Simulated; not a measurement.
# TiPd3: the cost of one run

Program: the Python package of the program. Level of theory: DFT PBE, plane waves, PAW. These are calculated values, not measurements.

### 1 The system

Symmetry: Pm-3m, No. 221, cubic system. Conventional cell: a = 3.820 Å, b = 3.820 Å, c = 3.820 Å, α = 90.00°, β = 90.00°, γ = 90.00°. Ti (site symmetry m-3m) is surrounded by 12 Pd at 2.70 Å. Pd (site symmetry 4/mmm) is surrounded by 4 Ti at 2.70 Å and 8 Pd at 2.70 Å.

The script holds or builds the structure itself.

### 2 Script

run_vcrelax.py

```python
"""Relax cell and ions of TiPd3."""

import dft as az
from ase import Atoms
from ase.data import atomic_numbers
from ase.io import write
import matplotlib.pyplot as plt
import numpy as np
import spglib

def edges_and_angles(cell):
    cell = np.asarray(cell)
    a, b, c = np.linalg.norm(cell, axis=1)
    cosines = cell[1] @ cell[2] / (b * c), cell[0] @ cell[2] / (a * c), cell[0] @ cell[1] / (a * b)
    return (a, b, c, *np.degrees(np.arccos(cosines)))

system = (
    az.Lattice.cubic(3.82)
    .space_group(221)
    .atom("Ti", [0.0, 0.0, 0.0])
    .atom("Pd", [0.0, 0.5, 0.5])
)

# a pressure is positive in compression
calc = (
    system.calculation()
    .functional("PBE")
    .basis(17 * az.Ha)
    .kpoints(mesh=(6, 6, 6))
    .occupations("Fermi-Dirac", width=0.05)
    .relax(force_tolerance=0.01, max_steps=60, pressure=20)
    .density_of_states(energy_step=0.1, method="smearing", broadening_width=0.15, projected=True)
    .band_table()
)
steps = []


def follow(event):
    if event["event"] != "relax_step":
        return
    row = event["data"]
    steps.append(row)
    print(f"step {row['step']:3d}  E = {row['lagrangian_ev']:.5f} eV  Fmax = {row['allowed_force_max_ev_ang']:.4f} eV/A  P = {row['pressure_gpa']:.3f} GPa")


out = calc.session().plan(threads=1).execute(on_event=follow)
data = out.report

first, last = steps[0], steps[-1]
symbols = [site.symbol for site in out.lattice.sites]
print(f"energy gained {first['lagrangian_ev'] - last['lagrangian_ev']:.4f} eV in {len(steps) - 1} steps")
for label, vectors in (("before", first["cell_ang"]), ("after", out.lattice.cell_ang)):
    print(label, "a b c (A) {:.4f} {:.4f} {:.4f}  angles {:.2f} {:.2f} {:.2f}".format(*edges_and_angles(vectors)), f" V = {abs(np.linalg.det(vectors)):.3f} A^3")
print("final stress (GPa):", np.round(np.diag(data["stress_gpa"]), 3) + 0.0)

relaxed = Atoms(symbols, positions=[site.position_ang for site in out.lattice.sites], cell=out.lattice.cell_ang, pbc=True)
write("relaxed.cif", relaxed, format="cif")

fig, (top, bottom) = plt.subplots(2, 1, sharex=True, figsize=(4.5, 4))
top.plot([s["lagrangian_ev"] - last["lagrangian_ev"] for s in steps], "o-")
top.set_ylabel("E - E(final) (eV)")
bottom.semilogy([max(s["allowed_force_max_ev_ang"], 1e-6) for s in steps], "s-")
bottom.set(xlabel="step", ylabel="largest force (eV/A)")
fig.tight_layout()
fig.savefig("relax.png", dpi=100)

moved = np.linalg.norm(np.array(last["positions_ang"]) - np.array(first["positions_ang"]), axis=1)
print("displacement by atom (A):", " ".join(f"{s}:{d:.3f}" for s, d in zip(symbols, moved)))

fractions = [site.position_frac for site in out.lattice.sites]
numbers = [atomic_numbers[s] for s in symbols]
for tolerance in (1e-3, 1e-2, 1e-1):
    print(f"space group at {tolerance} A:", spglib.get_spacegroup((out.lattice.cell_ang, fractions, numbers), symprec=tolerance))

print("%-22s %14.5f eV" % ("F = E - TS", data["free_energy_ev"]))
print("%-22s %14.5f eV" % ("E", data["internal_energy_ev"]))
print("%-22s %14.5f eV" % ("Harris-Foulkes", data["harris_foulkes_ev"]))
print("%-22s %14.5f eV" % ("Fermi level", data["fermi_energy_ev"]))

# d-band centre and width over a window about the Fermi level
dos = out.density_of_states()
energy = np.asarray(dos.energies_ev) - dos.fermi_ev
window = (energy > -10) & (energy < 4)
for index, site in enumerate(out.projected_density_of_states().sites):
    for shell in site.shells:
        if shell.l == 2:
            g = sum(np.sum(part.g_bin_mean_per_ev, axis=0) for part in shell.curves)[window]
            if g.sum() > 1e-6:
                centre = (g * energy[window]).sum() / g.sum()
                width = np.sqrt((g * (energy[window] - centre) ** 2).sum() / g.sum())
                print(f"site {index} {site.species} {shell.label}: centre {centre:.3f} eV, rms width {width:.3f} eV")

fermi = data["fermi_energy_ev"]
print("levels less the Fermi level (eV) at the first k-points")
for k, levels in list(zip(data["kpoints_frac"], data["eigenvalues_ev"]))[:3]:
    print("k = ({:.3f}, {:.3f}, {:.3f})".format(*k))
    print("   ", " ".join(f"{e - fermi:.3f}" for e in levels))
```

### 3 The run

Started as:

```sh
python run_vcrelax.py
```

What time and memory should one allow on 1 thread of Intel Xeon Platinum 8559C (Emerald Rapids), shared host?

About 7.2 s, with a peak of 0.54 GiB.
